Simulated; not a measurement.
# MnSe2: what a guessed cell relaxes into, part 2 of 2

Where does this trial cell of MnSe2 go when cell and atoms are let free?

DFT PBE, scalar-relativistic, plane waves, PAW. Earlier steps stand in the parts before.

## Step 5: Relaxation on the finer mesh

The end of the coarse run is made exact in the group found at a tolerance of 0.06 Å and reduced to its primitive cell.

The input, input.yaml:

```yaml
crystal:
  lattice:
    - [3.6080651831, 0.0, 0.0]
    - [0.0, 3.6080651831, 0.0]
    - [0.0, 0.0, 4.8790064605]
  atoms:
    - { symbol: Mn, position: [0.0, 0.0, 0.0], spin: 3.76 }
    - { symbol: Se, position: [0.0, 0.0, 0.5], spin: -0.23 }
    - { symbol: Se, position: [0.5, 0.5, 0.0] }
basis:
  ecutwfc: 420
kpoints:
  mp_grid: { grid: [14, 14, 10] }
hamiltonian:
  xc: pbe
scf:
  occupations: { method: gaussian, width: 0.1 }
output:
  forces: true
  stress: true
  eigenvalues: true
  populations: true
  write_density: true
  write_potential: true
  elf: true
  volumetric_format: npy
magnetization:
  spin_polarized: true
relax:
  adjacent_minimum: "off"
  f_tol: 0.01
  max_steps: 80
  cell: { stress_tol: 0.05 }
```

Started as:

```sh
> dft run input.yaml --threads 1 --pin off --max-ram 2048MiB --backend cpu --events-out ev --progress --plain --runs-dir out
```

The program printed:

```text
Warning: RAYON_NUM_THREADS=1 ignored (pool sized by the plan → 1); use --threads N
Engine: dft, aarch64-unknown-linux-gnu
Pseudopotentials: kind: paw
Pseudopotential: Mn, paw, valence charge 15, recommended cutoff 420 eV (normal), Mn.paw
Pseudopotential: Se, paw, valence charge 16, recommended cutoff 420 eV (normal), Se.paw
Functional definition: PBE
  parameter kappa = 0.804
  parameter beta = 0.06672455060314922
  exchange = pbe_x(kappa = kappa, mu = beta*pi^2/3)
  correlation = pbe_c(beta = beta)
Crystal: 3 atoms, lattice volume = 63.516 Å³
Basis set: ecut = 420 eV, 1225 PW (Γ), exchange–correlation on 50×50×72 points (8 copies of the dense FFT grid, shifted against one another)
Bands: 31, of which v1, the nominal top of the filled ones, is band 24 counted from 1 (23 counted from 0)
Symmetry: 16 space group operations
Space group: P4/mmm (ITA 123), of the structure as read, at distance tolerance 4.0e-5 Å
Magnetic group: BNS 123.339 (UNI 999), of the structure as read, at distance tolerance 4.0e-5 Å
k-points: 216 of 1960
Non-local potential: Mn, projectors of the file, l = 0: 3, l = 1: 2, l = 2: 3, l = 3: 1
Non-local potential: Se, projectors of the file, l = 0: 2, l = 1: 2, l = 2: 3, l = 3: 1
PAW form: soft (Blöchl's): semilocal exchange-correlation on the pseudo side does not see the compensation charge
PAW one-centre angular grid: Mn, 590 points (default); XC on 64 Gauss nodes
PAW one-centre angular grid: Se, 590 points (default); XC on 64 Gauss nodes
Initial density: superposition of atomic densities (chi_scale 0.1, normalization cell, long waves kept (reshape's long-wave potential 0.01 eV rms))
Starting moments: Σ|m| = 3.99 μB on 2 of 3 sites
Initial wavefunctions: pseudopotential atomic-orbital guess
Functional: x = pbe(κ = 0.804, μ = 0.2195149727645171), c = pbe(β = 0.06672455060314922)
SCF iter   1: F=—  HF=-14836.758354 eV  |F-HF|=—  |Δ(HF+E_count)|=         —  Δρ=5.00e-2 (↑5.00e-2 ↓3.22e-2)  dr2=5.99e0  dr2_m=8.83e-2  M=3.494 μB ∫|m|=3.946 μB  β_m=0.30  ethr=3.10e-3  ⟨swp⟩=5.0  Hψ=48258  notcnv=0
Mixer restart at iter 1: flushing history
preconditioner: auto → Kerker (q_TF=auto, 2.595 Å⁻¹)  [metal: Δε(μ)=0.006 eV  Ē_g=9.335 eV  σ=0.100 eV  W_gap=0.04  n_scr=20 (ndim 8)  ℏωp=20.3 eV  f_vac=0.022  D(μ)=2.77/eV (n_scr^D=28)]
spin=Collinear: Kerker preconditioning applied to the charge; magnetization (m = ρ↑ − ρ↓) channel mixes plain (no charge-response kernel on spin).
SCF iter   2: F=—  HF=-14837.163020 eV  |F-HF|=—  |Δ(HF+E_count)|=   4.05e-1  Δρ=2.21e-2 (↑2.21e-2 ↓1.98e-2)  dr2=2.14e0  dr2_m=1.56e-2  M=3.435 μB ∫|m|=3.946 μB  β_m=0.43  ethr=3.10e-3  ⟨swp⟩=2.7  Hψ=22532  notcnv=0  defer=994
SCF iter   3: F=—  HF=-14837.186413 eV  |F-HF|=—  |Δ(HF+E_count)|=   2.34e-2  Δρ=1.04e-2 (↑9.25e-3 ↓1.04e-2)  dr2=5.47e-1  dr2_m=5.30e-3  M=3.378 μB ∫|m|=3.946 μB  β_m=0.60  ethr=3.10e-3  ⟨swp⟩=2.3  Hψ=19063  notcnv=0  defer=999
SCF iter   4: F=—  HF=-14837.009728 eV  |F-HF|=—  |Δ(HF+E_count)|=   1.77e-1  Δρ=8.98e-3 (↑8.98e-3 ↓6.36e-3)  dr2=1.13e-1  dr2_m=2.22e-3  M=3.319 μB ∫|m|=3.979 μB  β_m=0.80  ethr=1.16e-3  ⟨swp⟩=2.9  Hψ=21037  notcnv=0  defer=991
SCF iter   5: F=—  HF=-14837.123026 eV  |F-HF|=—  |Δ(HF+E_count)|=         —  Δρ=4.91e-3 (↑1.18e-3 ↓4.91e-3)  dr2=2.22e-2  dr2_m=3.58e-3  M=3.332 μB ∫|m|=4.068 μB  β_m=0.80  ethr=2.41e-4  ⟨swp⟩=2.2  Hψ=20396  notcnv=0  defer=999
Mixer restart at iter 5: flushing history
SCF iter   6: F=—  HF=-14837.133528 eV  |F-HF|=—  |Δ(HF+E_count)|=   1.05e-2  Δρ=2.71e-3 (↑2.71e-3 ↓2.13e-3)  dr2=3.75e-3  dr2_m=2.70e-3  M=3.329 μB ∫|m|=4.106 μB  β_m=0.90  ethr=4.73e-5  ⟨swp⟩=2.0  Hψ=24616  notcnv=0  defer=998
SCF iter   7: F=—  HF=-14837.132472 eV  |F-HF|=—  |Δ(HF+E_count)|=   1.06e-3  Δρ=1.51e-3 (↑1.15e-3 ↓1.51e-3)  dr2=6.30e-3  dr2_m=7.74e-5  M=3.315 μB ∫|m|=4.117 μB  β_m=0.87  ethr=7.97e-6  ⟨swp⟩=2.0  Hψ=23956  notcnv=0  defer=997
SCF iter   8: F=—  HF=-14837.131139 eV  |F-HF|=—  |Δ(HF+E_count)|=         —  Δρ=7.94e-4 (↑7.94e-4 ↓6.47e-4)  dr2=9.21e-4  dr2_m=9.64e-6  M=3.309 μB ∫|m|=4.132 μB  β_m=0.87  ethr=7.97e-6  ⟨swp⟩=2.0  Hψ=22960  notcnv=0  defer=998
Mixer restart at iter 8: flushing history
SCF iter   9: F=—  HF=-14837.132002 eV  |F-HF|=—  |Δ(HF+E_count)|=   8.63e-4  Δρ=8.62e-4 (↑8.62e-4 ↓3.05e-4)  dr2=2.50e-4  dr2_m=1.56e-4  M=3.303 μB ∫|m|=4.126 μB  β_m=0.72  ethr=1.96e-6  ⟨swp⟩=2.0  Hψ=25893  notcnv=0  defer=988
SCF iter  10: F=—  HF=-14837.131819 eV  |F-HF|=—  |Δ(HF+E_count)|=   1.83e-4  Δρ=2.89e-4 (↑1.41e-4 ↓2.89e-4)  dr2=1.80e-4  dr2_m=1.16e-5  M=3.304 μB ∫|m|=4.127 μB  β_m=0.86  ethr=5.32e-7  ⟨swp⟩=2.0  Hψ=22388  notcnv=0  defer=988
SCF iter  11: F=—  HF=-14837.131860 eV  |F-HF|=—  |Δ(HF+E_count)|=   4.10e-5  Δρ=1.31e-4 (↑1.31e-4 ↓1.15e-4)  dr2=6.74e-5  dr2_m=4.53e-6  M=3.304 μB ∫|m|=4.126 μB  β_m=0.93  ethr=3.83e-7  ⟨swp⟩=1.9  Hψ=15476  notcnv=0  defer=988
SCF iter  12: F=—  HF=-14837.131861 eV  |F-HF|=—  |Δ(HF+E_count)|=   1.52e-6  Δρ=4.50e-5 (↑4.50e-5 ↓4.31e-5)  dr2=1.99e-5  dr2_m=1.19e-8  M=3.304 μB ∫|m|=4.127 μB  β_m=0.75  ethr=1.43e-7  ⟨swp⟩=2.0  Hψ=20198  notcnv=0  defer=988
SCF iter  13: F=—  HF=-14837.131852 eV  |F-HF|=—  |Δ(HF+E_count)|=   9.21e-6  Δρ=2.61e-5 (↑2.61e-5 ↓2.22e-5)  dr2=3.50e-6  dr2_m=1.70e-8  M=3.304 μB ∫|m|=4.127 μB  β_m=0.88  ethr=4.24e-8  ⟨swp⟩=2.0  Hψ=20143  notcnv=0  defer=988
SCF iter  14: F=—  HF=-14837.131853 eV  |F-HF|=—  |Δ(HF+E_count)|=   1.53e-6  Δρ=1.05e-5 (↑1.05e-5 ↓8.18e-6)  dr2=4.64e-7  dr2_m=4.33e-9  M=3.304 μB ∫|m|=4.127 μB  β_m=0.94  ethr=7.45e-9  ⟨swp⟩=2.5  Hψ=19770  notcnv=0  defer=988
SCF iter  15: F=—  HF=-14837.131854 eV  |F-HF|=—  |Δ(HF+E_count)|=   1.61e-7  Δρ=1.02e-5 (↑1.02e-5 ↓7.82e-6)  dr2=2.15e-7  dr2_m=1.26e-9  M=3.304 μB ∫|m|=4.127 μB  β_m=0.83  ethr=9.88e-10  ⟨swp⟩=2.0  Hψ=22497  notcnv=0  defer=988
SCF iter  16: F=—  HF=-14837.131854 eV  |F-HF|=—  |Δ(HF+E_count)|=   3.72e-8  Δρ=5.83e-6 (↑5.83e-6 ↓5.33e-6)  dr2=7.39e-8  dr2_m=9.42e-10  M=3.304 μB ∫|m|=4.127 μB  β_m=0.91  ethr=4.57e-10  ⟨swp⟩=2.0  Hψ=22484  notcnv=0  defer=988
SCF iter  17: F=—  HF=-14837.131854 eV  |F-HF|=—  |Δ(HF+E_count)|=   8.69e-8  Δρ=6.14e-6 (↑6.14e-6 ↓4.15e-6)  dr2=1.60e-7  dr2_m=1.41e-9  M=3.304 μB ∫|m|=4.127 μB  β_m=0.96  ethr=1.57e-10  ⟨swp⟩=2.1  Hψ=17134  notcnv=0  defer=988
SCF iter  18: F=-14837.131854 eV  HF=-14837.131854 eV  |F-HF|=2.49e-8  |Δ(HF+E_count)|=   2.29e-8  Δρ=3.22e-6 (↑2.71e-6 ↓3.22e-6)  dr2=2.64e-8  dr2_m=1.45e-10  M=3.304 μB ∫|m|=4.127 μB  ethr=1.57e-10  ⟨swp⟩=9.9  Hψ=82656  notcnv=0
SCF 1 converged in 18 iterations: F = -14837.131854 eV  dr2 = 2.64e-8
relax step   1: F+E_penalty+E_count = -14837.13185357 eV  Δ(F+E_penalty+E_count) = +0.000e0 eV  max|allowed force component| = 2.311e-28 eV/Å  Δτ_max = 0.0000 Å  P = +0.005 GPa  Ω = 63.516 Å³  (18 SCF iters, dr2 threshold 1.00e-7 eV, accepted)
[... 14 lines left out ...]
relax step   2: F+E_penalty+E_count = -14837.13289230 eV  Δ(F+E_penalty+E_count) = -1.039e-3 eV  max|allowed force component| = 2.630e-31 eV/Å  Δτ_max = 0.0000 Å  P = -0.013 GPa  Ω = 63.590 Å³  energy of the carried Pulay correction = -1.088e-5 eV  (6 SCF iters, dr2 threshold 3.00e-7 eV, accepted)
[... 12 lines left out ...]
relax step   3: F+E_penalty+E_count = -14837.13336297 eV  Δ(F+E_penalty+E_count) = -4.707e-4 eV  max|allowed force component| = 2.761e-30 eV/Å  Δτ_max = 0.0000 Å  P = +0.038 GPa  Ω = 63.611 Å³  energy of the carried Pulay correction = -1.375e-5 eV  (7 SCF iters, dr2 threshold 3.00e-7 eV, accepted)
[... 11 lines left out ...]
relax step   4: F+E_penalty+E_count = -14837.13336262 eV  Δ(F+E_penalty+E_count) = +3.501e-7 eV  max|allowed force component| = 6.574e-32 eV/Å  Δτ_max = 0.0000 Å  P = -0.001 GPa  Ω = 63.652 Å³  energy of the carried Pulay correction = -1.981e-5 eV  (7 SCF iters, dr2 threshold 9.14e-9 eV, accepted)
[... 13 lines left out ...]
relax step   5: F+E_penalty+E_count = -14837.13337888 eV  Δ(F+E_penalty+E_count) = -1.626e-5 eV  max|allowed force component| = 4.273e-31 eV/Å  Δτ_max = 0.0000 Å  P = -0.001 GPa  Ω = 63.652 Å³  stress off target by 1.98e-3 GPa  SCF on the basis re-selected at this cell (its energy is not comparable with the rows above)  (10 SCF iters)
basis re-selected at this cell: Δ(F+E_penalty+E_count) = -1.626e-5 eV, ΔP = -0.000 GPa vs the last step (what re-selecting the basis moved, of the pressure what is left beyond the Pulay correction that the steps carried, after the strain that the cell walked since its last selection, with what the two solves' SCF thresholds leave and, on support functions, any second-order correction that the steps lacked; it is no measure of the basis error at this ecutwfc). This SCF's stress stands 1.98e-3 GPa from its target on what of the cell is left free (relax.cell.stress_tol is 5.00e-2 GPa) and its largest allowed force component is 4.27e-31 eV/Å (relax.f_tol is 1.00e-2 eV/Å): within both
SCF converged after 10 iterations
Magnetization: 3.3112 μB (25.1556 up, 21.8444 down)
Absolute magnetization: 4.1062 μB (∫|ρ↑−ρ↓|, with the PAW one-centre terms)
Spin contamination: 0.4383 ħ² per cell (⟨S²⟩ above its minimum at these occupations)
Per-site moments (μB) at R_I (Å): [(3.3959790344013423, 1.0000485670522983), (-0.21821291422794928, 1.0000485670522983), (-0.03367754620075687, 1.0568223109056243)]
Free energy (F): -14837.133379 eV
Harris-Foulkes:  -14837.133379 eV  (|F-HF|=5.09e-11)
Internal energy: -14837.121878 eV  (E = F + TS)
E sigma→0 (E₀):  -14837.127628 eV
Entropy (-TS):   -0.011501 eV (-3.834 meV/atom)
Fermi energy:    9.486665 eV
--- Per-component energies (eV) ---
  E_band       = -1047.536794
  E_kinetic    = 537.417225
  E_local      = -7092.219938  (includes V_loc(G=0)·N_el)
  E_nonlocal   = -943.296459
  E_hartree    = 3328.252309
  E_xc         = -319.658272
  E_vxc        = -338.647645  (∫ρ·V_xc dr)
  E_paw        = -5126.833972  (= ΣΔE_a)
  E_vpaw       = 132.706539  (= ΣTr[D̂ρ^β])
  E_aug_tail   = -0.001222  (compensation charges beyond the density's cutoff)
  E_ewald      = -5220.781548
  E_smearing   = -0.011501  (= −TS)
  E_closure    = -0.000000  (closes the sum)
  Σ components = -14837.133379   (vs F -14837.133379, Δ=0.00e0)
--- Forces (eV/Å), atoms counted from 1 ---
  atom   1  Mn     0.00000000     0.00000000     0.00000000
  atom   2  Se     0.00000000     0.00000000     0.00000000
  atom   3  Se     0.00000000     0.00000000     0.00000000
  max |Σ_I F_I| component: 1.08e-30 eV/Å
--- Stress (GPa, compression-positive) ---
       -0.001254      -0.000000      -0.000000
       -0.000000      -0.001254       0.000000
       -0.000000       0.000000      -0.001984
  P = ⅓ Tr σ = -0.0015 GPa (-0.015 kbar)
--- Band table (eV; the first three rows and the last of 432) ---
  k-point 0 ↑: bands = ["-71.9198", "-40.6950", "-40.6950", "-40.6069", "-38.2886", "-38.2792", "-38.2351", "-38.2351", "-38.2259", "-37.9744", "-37.9573", "-37.9573", "-37.9469", "-37.9459", "-4.7064", "-2.5563", "4.9070", "6.1185", "6.8264", "6.8724", "6.8724", "7.3449", "7.3449", "7.5893", "9.9473", "10.2634", "10.2634", "12.3451", "15.7021", "15.7511", "19.9881"]
[... 3 lines left out ...]
--- Relaxed structure (4 steps of the walk, 4 accepted, 1 SCFs on fresh bases) ---
  F+E_penalty+E_count = -14837.13337888 eV   max|allowed force component| = 4.273e-31 eV/Å   (the final SCF, on the basis selected at the relaxed cell)
  cell:  # Å, volume = 63.6522 Å³
    - [3.6232059275180837, 2.068180462533696e-33, 6.095696428084456e-33]
    - [2.068180462533696e-33, 3.6232059275180837, 7.837315436969796e-34]
    - [8.24287725283259e-33, 1.0598010487465248e-33, 4.848720325102052]
  atoms:
    - { symbol: Mn, position: [1.9860543529471095e-34, -8.249162765193702e-36, 3.2944368572595385e-83] }
    - { symbol: Se, position: [-3.971587431785833e-34, -8.314322028741861e-36, 0.5] }
    - { symbol: Se, position: [0.5, 0.5, 0.0] }
--- Löwdin populations: 3 sites ---
  site symbol       q [e]    m [muB]
     0     Mn     14.1491     3.6565
     1     Se     16.2921    -0.3493
     2     Se     16.4025    -0.0212
  spilling = 0.003324 (of n_electrons = 47.000000)
```

Run time: 5.6 min. Hardware: 1 thread of Arm Neoverse V1, shared host; peak memory 0.83 GiB.

Step by step:

```csv
step,energy from step 1 (eV/cell),largest force component (eV/Å),pressure (GPa),volume (Å³)
1,0.0000,0.0000,0.01,63.52
2,-0.0010,0.0000,-0.01,63.59
3,-0.0015,0.0000,0.04,63.61
4,-0.0015,0.0000,0.00,63.65
5,-0.0015,0.0000,0.00,63.65
```

Step 1 is the start. Step 5 repeats the geometry before it on a plane-wave basis chosen anew for that cell, so its energy need not be comparable with the rows above.

|  | before | after | change |
| --- | --- | --- | --- |
| a (Å) | 3.608 | 3.623 | +0.4 % |
| b (Å) | 3.608 | 3.623 | +0.4 % |
| c (Å) | 4.879 | 4.849 | -0.6 % |
| volume (Å³/atom) | 21.17 | 21.22 | +0.2 % |
| shortest distance (Å) | 2.440 | 2.424 | -0.6 % |
| space group (0.01 Å) | P4/mmm | P4/mmm | same |

The run keeps the 16 symmetry operations of the start, so it could not have lowered the symmetry.

By site:

| atom | moment in the atom's sphere (μB) | Löwdin electrons |
| --- | --- | --- |
| Mn1 | 3.40 | 14.15 |
| Se2 | -0.22 | 16.29 |
| Se3 | -0.03 | 16.40 |

The Löwdin counts miss 0.16 of the 47 electrons, which the atomic orbitals do not span, so they are no charges.

Density in a lattice plane of the grid's cell (edges 3.62 and 4.85 Å, at 1.000 of the third edge), which holds Mn and Se.

Ten even steps from '0' (0.05 e/Å³) to '9' (41.53 e/Å³):
```
432000000000000023
110000000000000001
000000000000000000
000000000000000000
000000000000000000
000000000000000000
000000000000000000
110000000000000001
641000000000000014
962000000000000026
641000000000000014
110000000000000001
000000000000000000
000000000000000000
000000000000000000
000000000000000000
000000000000000000
110000000000000001
432000000000000023
652000000000000025
```
Columns run along the first of these edges and rows up along the second, over one cell in 18 and 20 even steps from the bottom left corner. Atoms in the plane (fractional): Mn at (0.00, 0.00), Se at (1.00, 0.50).

ELF in the same plane.

Ten even steps from '0' (0.04) to '9' (0.91):
```
987420011111002478
665310000000001356
332100000000000123
111111000000011111
444432100000123444
877764210001246777
888876420002467888
667887631013678876
235888741014788853
014788741014788741
235888741014788853
667887631013678876
888876420002467888
877764210001246777
444432100000123444
111111000000011111
332100000000000123
665310000000001356
987420011111002478
998521011111012589
```
Columns run along the first of these edges and rows up along the second, over one cell in 18 and 20 even steps from the bottom left corner. Atoms in the plane (fractional): Mn at (0.00, 0.00), Se at (1.00, 0.50).

Both are smooth fields of the valence electrons: close to the nuclei they are not physical.

Spin density (up less down) in a lattice plane of the grid's cell (edges 3.62 and 4.85 Å, at 1.000 of the third edge), which holds Mn and Se.

Values in e/Å³, 12 rows by 8 columns:
```
 2.49  1.08  0.16  0.02  0.00  0.02  0.16  1.08
 0.23  0.17  0.05  0.01  0.00  0.01  0.05  0.17
 0.01  0.01  0.00  0.00  0.00  0.00  0.00  0.01
-0.05 -0.04 -0.02  0.00  0.00  0.00 -0.02 -0.04
-0.01 -0.05 -0.03 -0.01  0.00 -0.01 -0.03 -0.05
 0.11 -0.03 -0.04 -0.01  0.00 -0.01 -0.04 -0.03
-0.01 -0.05 -0.03 -0.01  0.00 -0.01 -0.03 -0.05
-0.05 -0.04 -0.02  0.00  0.00  0.00 -0.02 -0.04
 0.01  0.01  0.00  0.00  0.00  0.00  0.00  0.01
 0.23  0.17  0.05  0.01  0.00  0.01  0.05  0.17
 2.49  1.08  0.16  0.02  0.00  0.02  0.16  1.08
 7.34  2.43  0.25  0.03  0.00  0.03  0.25  2.43
```
Columns run along the first of these edges and rows up along the second, over one cell in 8 and 12 even steps from the bottom left corner. Atoms in the plane (fractional): Mn at (0.00, 0.00), Se at (1.00, 0.50).

The highest ELF values outside the cores: 0.81 in the shell around Se, 0.8 Å from Se.

## Step 6: Changed: ecutwfc 58.8 Ry, occupations.method tetrahedron, width left out

The input, input.yaml:

```yaml
crystal:
  lattice:
    - [3.6232059275, 0.0, 0.0]
    - [0.0, 3.6232059275, 0.0]
    - [0.0, 0.0, 4.8487203251]
  atoms:
    - { symbol: Mn, position: [0.0, 0.0, 0.0], spin: 3.76 }
    - { symbol: Se, position: [0.0, 0.0, 0.5], spin: -0.23 }
    - { symbol: Se, position: [0.5, 0.5, 0.0] }
basis:
  ecutwfc: "58.8 Ry"
kpoints:
  mp_grid: { grid: [14, 14, 10] }
hamiltonian:
  xc: pbe
scf:
  occupations: { method: tetrahedron }
output:
  forces: true
  eigenvalues: true
  stress: true
magnetization:
  spin_polarized: true
```

Started as:

```sh
> dft run input.yaml --threads 1 --pin off --max-ram 2048MiB --backend cpu --events-out ev --progress --plain --runs-dir out
```

The program printed, cut to the lines that bear on the results:

```text
Warning: output.forces, output.stress, relax.cell or npt_langevin: where a Kohn–Sham band that disperses or a degenerate level is filled in part under the method tetrahedron, the forces or the stress that this run publishes need not agree with its energy (scf.occupations.method in the [...]
Warning: RAYON_NUM_THREADS=1 ignored (pool sized by the plan → 1); use --threads N
[...]
[... 4 set-up lines as earlier in the session ...]
[...]
Crystal: 3 atoms, lattice volume = 63.652 Å³
Basis set: ecut = 800.0147556320471 eV, 3243 PW (Γ), exchange–correlation on 72×72×90 points (8 copies of the dense FFT grid, shifted against one another)
Bands: 31, of which v1, the nominal top of the filled ones, is band 24 counted from 1 (23 counted from 0)
[... 2 set-up lines as earlier in the session ...]
[...]
SCF converged after 18 iterations
an eigenvalue changed by more than its tolerance at an iteration that met the thresholds in force, so the SCF went on 2 times: the last check found none over its tolerance
Magnetization: 3.2965 μB (25.1483 up, 21.8517 down)
Absolute magnetization: 4.1183 μB (∫|ρ↑−ρ↓|, with the PAW one-centre terms)
Spin contamination: 0.4530 ħ² per cell (⟨S²⟩ above its minimum at these occupations)
Per-site moments (μB) at R_I (Å): [(3.3990373056338816, 1.0000485670518753), (-0.22575211418695615, 1.0000485670518753), (-0.03775322367165953, 1.0568223109003496)]
Free energy (F): -14837.132081 eV
[...]
E sigma→0 (E₀):  -14837.132081 eV
Entropy (-TS):   0.000005 eV (0.002 meV/atom)
Fermi energy:    9.478018 eV
[...]
--- Forces (eV/Å), atoms counted from 1 ---
  atom   1  Mn    -0.00000000     0.00000000     0.00000000
  atom   2  Se     0.00000000     0.00000000     0.00000000
  atom   3  Se    -0.00000000    -0.00000000    -0.00000000
[...]
--- Stress (GPa, compression-positive) ---
        0.024305       0.000000      -0.000000
        0.000000       0.024305      -0.000000
       -0.000000      -0.000000       0.019359
  P = ⅓ Tr σ = 0.0227 GPa (0.227 kbar)
--- Band table (eV; the first three rows and the last of 432) ---
[...]
```

Wall time 4.2 min (1 thread of Arm Neoverse V1, shared host); peak memory 1.5 GiB.

| run | ending | energy change | pressure (GPa) | gap (eV) | abs. moment (μB) | force (eV/Å) | cycles | time |
| --- | --- | --- | --- | --- | --- | --- | --- | --- |
| step 5 | converged | 0 | 0.0 | 0.00 | 4.11 | 0.00 | - | 5.6 min |
| variant | converged | -1.5 meV/atom (σ→0) | 0.0 | 0.00 | 4.12 | 0.00 | 18 | 4.2 min |

Changing the cutoff and smearing moves the energy by -1.5 meV/atom (σ→0 values). More than one kind of setting changed, and this run alone doesn't tell their shares apart.

## Step 7: Outcome

This closing draws on all 2 parts. Changes of volume or cell count from the first structure of part 1.

| quantity | value |
| --- | --- |
| symmetry at the end (tolerance 0.05 Å) | space group P4/mmm (No. 123) |
| conventional cell | a = 3.623 Å, b = 3.623 Å, c = 4.849 Å, α = 90.00°, β = 90.00°, γ = 90.00° |
| volume | 21.22 Å³/atom |
| energy over the elements | -0.04 eV/atom |
| gap on the mesh | none (metal) |
| total moment | 3.31 μB/cell |

In words: The space group P4/mmm (No. 123) is kept, and the volume per atom shrinks by 14.7 % from the first guess. The formation energy of this structure is too near zero to say whether it is bound against the elements. No finished test with a distortion of lower symmetry is shown, so the end may be a saddle point. With one magnetic atom in the cell only ferromagnetic order fits, and no U was applied, so an antiferromagnetic state was not tested. Without a U such compounds often come out metallic though many are antiferromagnetic insulators. Other magnetic orders were not searched.
